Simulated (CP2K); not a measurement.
**GFN1-xTB run of CH3BFI (SMILES BC(F)I)**

Aim: the energy change on altering one bond length of CH3BFI at GFN1-xTB, from 2 runs. 

The results are computed with CP2K 2026.2.

1 further run of the same task is left out (it didn't finish).

### 1 The structure to begin with

The species is CH3BFI (7 atoms), meant as a singlet with charge 0. SMILES: `BC(F)I`. Geometry: relaxed at GFN2-xTB.

Bond lengths: B1–C2 1.557 Å, C2–F3 1.339 Å, C2–I4 2.231 Å, B1–H5 1.170 Å, B1–H6 1.168 Å, C2–H7 1.089 Å. Angles: B1–C2–F3 122.6°, B1–C2–I4 75.8°, F3–C2–I4 110.2°, B1–C2–H7 124.9°, F3–C2–H7 108.7°, I4–C2–H7 105.5°, C2–B1–H5 117.5°, C2–B1–H6 118.6°, H5–B1–H6 121.8°.

### 2 Energy and gradient at GFN1-xTB

molecule.inp reads:

```
&FORCE_EVAL
  METHOD QUICKSTEP
  &DFT
    CHARGE 0
    MULTIPLICITY 1
    ! Quickstep
    &QS
      METHOD XTB
      EPS_DEFAULT 1.0E-10
      &XTB
        GFN_TYPE TBLITE
        &TBLITE
          METHOD GFN1
        &END TBLITE
        CHECK_ATOMIC_CHARGES F
      &END XTB
    &END QS
    ! cluster boundary conditions
    &POISSON
      PERIODIC NONE
      POISSON_SOLVER ANALYTIC
    &END POISSON
    ! SCF settings
    &SCF
      SCF_GUESS ATOMIC
      EPS_SCF 1.0E-07
      MAX_SCF 150
      ADDED_MOS 2
      &DIAGONALIZATION
        ALGORITHM STANDARD
      &END DIAGONALIZATION
      &MIXING
        METHOD DIRECT_P_MIXING
        ALPHA 0.4
      &END MIXING
      &SMEAR ON
        METHOD FERMI_DIRAC
        ELECTRONIC_TEMPERATURE [K] 300
      &END SMEAR
    &END SCF
    &PRINT
      &MOMENTS
        PERIODIC F
        REFERENCE COM
        MAX_MOMENT 1
      &END MOMENTS
      &MO ON
        ENERGIES T
        OCCUPATION_NUMBERS T
        NDIGITS 6
        &EACH
          QS_SCF 0
        &END EACH
        ADD_LAST NUMERIC
      &END MO
      &HIRSHFELD OFF
      &END HIRSHFELD
    &END PRINT
  &END DFT
  ! atoms, cell and kinds
  &SUBSYS
    &CELL
      ABC [angstrom] 12.7 12.7 12.2
      PERIODIC NONE
    &END CELL
    &COORD
      SCALED T
      B    0.46939055   0.55238898   0.48698484
      C    0.54313386   0.45471496   0.49408402
      F    0.56391732   0.40550157   0.58870369
      I    0.39495118   0.39192598   0.42079877
      H    0.47925827   0.60807402   0.41129631
      H    0.42426457   0.57887717   0.56569385
      H    0.60504882   0.43587717   0.43546844
    &END COORD
  &END SUBSYS
  ! extra output
  &PRINT
    &FORCES ON
    &END FORCES
  &END PRINT
&END FORCE_EVAL

&GLOBAL
  PROJECT_NAME molecule
  RUN_TYPE ENERGY_FORCE
  PRINT_LEVEL MEDIUM
&END GLOBAL
```

Launch:

```console
$ OMP_NUM_THREADS=1 cp2k.psmp molecule.inp > molecule.out
```

Output:

```text
CP2K| version string:                                       CP2K version 2026.2
 CP2K| Input file name                                              molecule.inp

 GLOBAL| Basis set file name                                           BASIS_SET
 GLOBAL| Potential file name                                           POTENTIAL
 GLOBAL| Coordinate file name                                      __STD_INPUT__
 GLOBAL| Method name                                                        CP2K
 GLOBAL| Project name                                                   molecule
 GLOBAL| Run type                                                   ENERGY_FORCE
 GLOBAL| FFT library                                                       FFTW3
 GLOBAL| Diagonalization library                                       ScaLAPACK
 GLOBAL| Global print level                                               MEDIUM
 GLOBAL| Total number of message passing processes                             1
 GLOBAL| Number of threads for this process                                    1
 GLOBAL| CPU model name                                                  UNKNOWN

 CELL| Volume [angstrom^3]:                                          1967.738000
 CELL| Vector a [angstrom]:      12.700     0.000     0.000   |a| =    12.700000
 CELL| Vector b [angstrom]:       0.000    12.700     0.000   |b| =    12.700000
 CELL| Vector c [angstrom]:       0.000     0.000    12.200   |c| =    12.200000
 CELL| Angle (b,c), alpha [degree]:                                    90.000000
 CELL| Angle (a,c), beta  [degree]:                                    90.000000
 CELL| Angle (a,b), gamma [degree]:                                    90.000000
 CELL| Numerically orthorhombic:                                             YES
 CELL| Periodicity                                                          NONE

 GENERATE|  Preliminary Number of Bonds generated:                             0
 GENERATE|  Achieved consistency in connectivity generation.

                  #####   #####        #     #   #     #       #
                 #     # #     #      #    ##### #     #   # #####  ####
                 #     # #           #       #   ###   #       #   #    #
                 #     #  #####     #        #   #  #  #   #   #   ######
                 #   # #       #   #         #   #   # #   #   #   #
                 #    #  #     #  #          #   #  #  # # #   #    #   #
                  #### #  #####  #           #   ###   ##  #   #     ###

                                   GFN1-xTB
                                 Version 0.0

 xTB| Parameter file                                             xTB1_parameters
 xTB| Basis expansion STO-NG                                                   6
 xTB| Basis expansion STO-NG for Hydrogen                                      4
 xTB| Repulsive pair potential accuracy                               0.1000E-09
 xTB| Repulsive enhancement factor                                      0.000000
 xTB| Halogen interaction potential                                            T
 xTB| Halogen interaction potential cutoff radius                         20.000
 xTB| Nonbonded interactions                                                   F
 xTB| vdW potential type:                                              DFTD3(BJ)
 xTB| D3 Dispersion: Parameter                                         dftd3.dat
 xTB| Huckel constants ks kp kd                        1.850     2.250     2.000
 xTB| Huckel constants ksp k2sh                                  2.080     2.850
 xTB| Mataga-Nishimoto exponent                                            2.000
 xTB| Repulsion potential exponent                                         1.500
 xTB| Coordination number scaling kcn(s) kcn(p) kc     0.006    -0.003    -0.005
 xTB| Electronegativity scaling                                           -0.007
 xTB| Halogen potential scaling kxr kx2                          1.300     0.440
 xTB| SCC mixer:                                                       AUTO
 xTB| tblite accuracy:                                                 1.000E+00
 xTB| tblite SCC mixer damping:                                            0.400
 xTB| tblite SCC mixer iterations:                                           250
 xTB| tblite SCC mixer memory:                                               250
 xTB| tblite SCC mixer solver:                                         GVD
 xTB| tblite SCC mixer omega0:                                         1.000E-02
 xTB| tblite SCC mixer min weight:                                     1.000E+00
 xTB| tblite SCC mixer max weight:                                     1.000E+05
 xTB| tblite SCC mixer weight factor:                                  1.000E-02

 ATOMIC KIND INFORMATION

  1. Atomic kind: B                                     Number of atoms:       1

     Orbital Basis Set                                                 B _STO-6G

       Number of orbital shell sets:                                           2
       Number of orbital shells:                                               2
       Number of primitive Cartesian functions:                               12
       Number of Cartesian basis functions:                                    4
       Number of spherical basis functions:                                    4
       Norm type:                                                              3

     AE Potential information for                                          Boron
       Gaussian exponent of the core charge distribution:               2.974420
       Electronic configuration (s p d ...):                       2   1   0   0

[... 119 lines left out ...]
 POISSON| Solver                                                        ANALYTIC
 POISSON| Periodicity                                                       NONE

 Extrapolation method: initial_guess

 Number of electrons:                                                         24
 Number of occupied orbitals:                                                 12
 Number of molecular orbitals:                                                27

 Number of orbital functions:                                                 27
 Number of independent orbital functions:                                     27

 SCF WAVEFUNCTION OPTIMIZATION

  Step     Update method      Time    Convergence         Total energy    Change
  ------------------------------------------------------------------------------
     1 TBLite/Diag 0.40E+00    0.0     0.35421733       -14.0711028990 -1.41E+01
     2 TBLite/Diag 0.40E+00    0.0     0.30747785       -14.1731926240 -1.02E-01
     3 TBLite/Diag 0.40E+00    0.0     0.13919984       -14.1895575162 -1.64E-02
     4 TBLite/Diag 0.40E+00    0.0     0.02422296       -14.1900450091 -4.87E-04
     5 TBLite/Diag 0.40E+00    0.0     0.00343865       -14.1900607549 -1.57E-05
     6 TBLite/Diag 0.40E+00    0.0     0.00089086       -14.1900607810 -2.61E-08
     7 TBLite/Diag 0.40E+00    0.0     0.00071640       -14.1900609745 -1.94E-07
     8 TBLite/Diag 0.40E+00    0.0     0.00023962       -14.1900610449 -7.04E-08
     9 TBLite/Diag 0.40E+00    0.0     0.00000352       -14.1900610449 -2.41E-11
    10 TBLite/Diag 0.40E+00    0.0     0.00000060       -14.1900610449 -1.01E-12
    11 TBLite/Diag 0.40E+00    0.0     0.00000010       -14.1900610449 -3.38E-14
    12 TBLite/Diag 0.40E+00    0.0     0.00000017       -14.1900610449 -3.55E-14
    13 TBLite/Diag 0.40E+00    0.0     0.00000001       -14.1900610449  7.11E-15

  *** SCF run converged in    13 steps ***

  Core Hamiltonian energy:                                    -14.28422018495264
  Repulsive potential energy:                                   0.07702809179552
  Electrostatic energy:                                         0.01915939107291
  Self-consistent dispersion energy:                            0.00000000000000
  Non-self consistent dispersion energy:                       -0.00202834282137
  Correction for halogen bonding:                               0.00000000000000
  Electronic entropic energy:                                  -0.00000000000000
  Fermi energy:                                                -0.31177226580344

  Total energy:                                               -14.19006104490559
  Total energy (extrapolated to T->0):                        -14.19006104490559

 MULLIKEN POPULATION ANALYSIS

  # Atom   Element   Kind        Atomic population                    Net charge
       1     B          1                 2.919885                      0.080115
       2     C          2                 3.781472                      0.218528
       3     F          3                 7.249061                     -0.249061
       4     I          4                 6.923400                      0.076600
       5     H          5                 1.083700                     -0.083700
       6     H          5                 1.072865                     -0.072865
       7     H          5                 0.969615                      0.030385
 # Total charge                          24.000000                      0.000000

 TB_DIPOLE| Dipole type                                             non-periodic
 TB_DIPOLE| Ref. Point [Bohr]      10.33395510       9.85283241      10.36408044
 TB_DIPOLE| Moment [a.u.]          -0.15709847      -0.17238842      -0.68744406
 TB_DIPOLE| Moment [Debye]         -0.39930444      -0.43816761      -1.74730836
 TB_DIPOLE| Derivative [a.u.]       0.00000000       0.00000000       0.00000000

 MO| EIGENVALUES AND OCCUPATION NUMBERS
 MO|
 MO|  Index      Eigenvalue [a.u.]        Eigenvalue [eV]             Occupation
 MO|      1              -0.925670             -25.188751               2.000000
 MO|      2              -0.864874             -23.534413               2.000000
 MO|      3              -0.654363             -17.806127               2.000000
[... 23 lines of this table left out ...]
 MO|     27               0.514730              14.006521               0.000000
 MO| Sum:                                                              24.000000
 MO| E(Fermi):           -0.311772 a.u.         -8.483755 eV
 MO| Band gap:            0.163413 a.u.          4.446681 eV

 ENERGY| Total FORCE_EVAL ( QS ) energy [hartree]            -14.190061044905587

 FORCES| Atomic forces [hartree/bohr]
 FORCES|   Atom     x               y               z               |f|
 FORCES|      1  8.97210916E-03 -7.51669367E-03  2.77149843E-03   1.20283262E-02
 FORCES|      2 -1.46219705E-03  1.83498918E-03 -3.40772247E-03   4.13736365E-03
 FORCES|      3 -6.24982656E-04  1.94337344E-03  2.53344845E-04   2.05705792E-03
[... 4 lines of this table left out ...]
 FORCES| Sum     9.35666475E-17  3.64291930E-17  3.14418630E-17
 FORCES| Total atomic force                                       1.05215942E-16

 MEMORY| Estimated peak process memory [MiB]                                 143

 -------------------------------------------------------------------------------
 ----                             MULTIGRID INFO                            ----
 -------------------------------------------------------------------------------
 total grid count     :          4032              cutoff [a.u.]            1.00

 -------------------------------------------------------------------------------
 -                                                                             -
 -                                T I M I N G                                  -
 -                                                                             -
 -------------------------------------------------------------------------------
 SUBROUTINE                       CALLS  ASD         SELF TIME        TOTAL TIME
                                MAXIMUM       AVERAGE  MAXIMUM  AVERAGE  MAXIMUM
 CP2K                                 1  1.0    0.004    0.004    0.044    0.044
 qs_forces                            1  2.0    0.000    0.000    0.031    0.031
 qs_energies                          1  3.0    0.000    0.000    0.027    0.027
 scf_env_do_scf                       1  4.0    0.000    0.000    0.023    0.023
 scf_env_do_scf_inner_loop           13  5.0    0.001    0.001    0.023    0.023
 qs_scf_new_mos                      13  6.0    0.000    0.000    0.018    0.018
 cp_dbcsr_plus_fm_fm_t               15  7.9    0.000    0.000    0.011    0.011
 calculate_dm_sparse                 14  7.0    0.000    0.000    0.011    0.011
 dbcsr_multiply_generic              15  8.9    0.001    0.001    0.009    0.009
 qs_init_subsys                       1  2.0    0.002    0.002    0.008    0.008
 make_m2s                            30  9.9    0.000    0.000    0.004    0.004
 copy_dbcsr_to_fm                    27  7.4    0.000    0.000    0.004    0.004
 dbcsr_complete_redistribute         57  9.2    0.002    0.002    0.003    0.003
 qs_diis_b_step                      12  7.0    0.000    0.000    0.003    0.003
 eigensolver                         14  7.0    0.001    0.001    0.003    0.003
 -------------------------------------------------------------------------------

 -------------------------------------------------------------------------------
```

Run time: 0.43 s. Hardware: 1 thread of Arm Neoverse N1, shared host; peak memory 0.14 GiB.

[end of part 1 of 2]
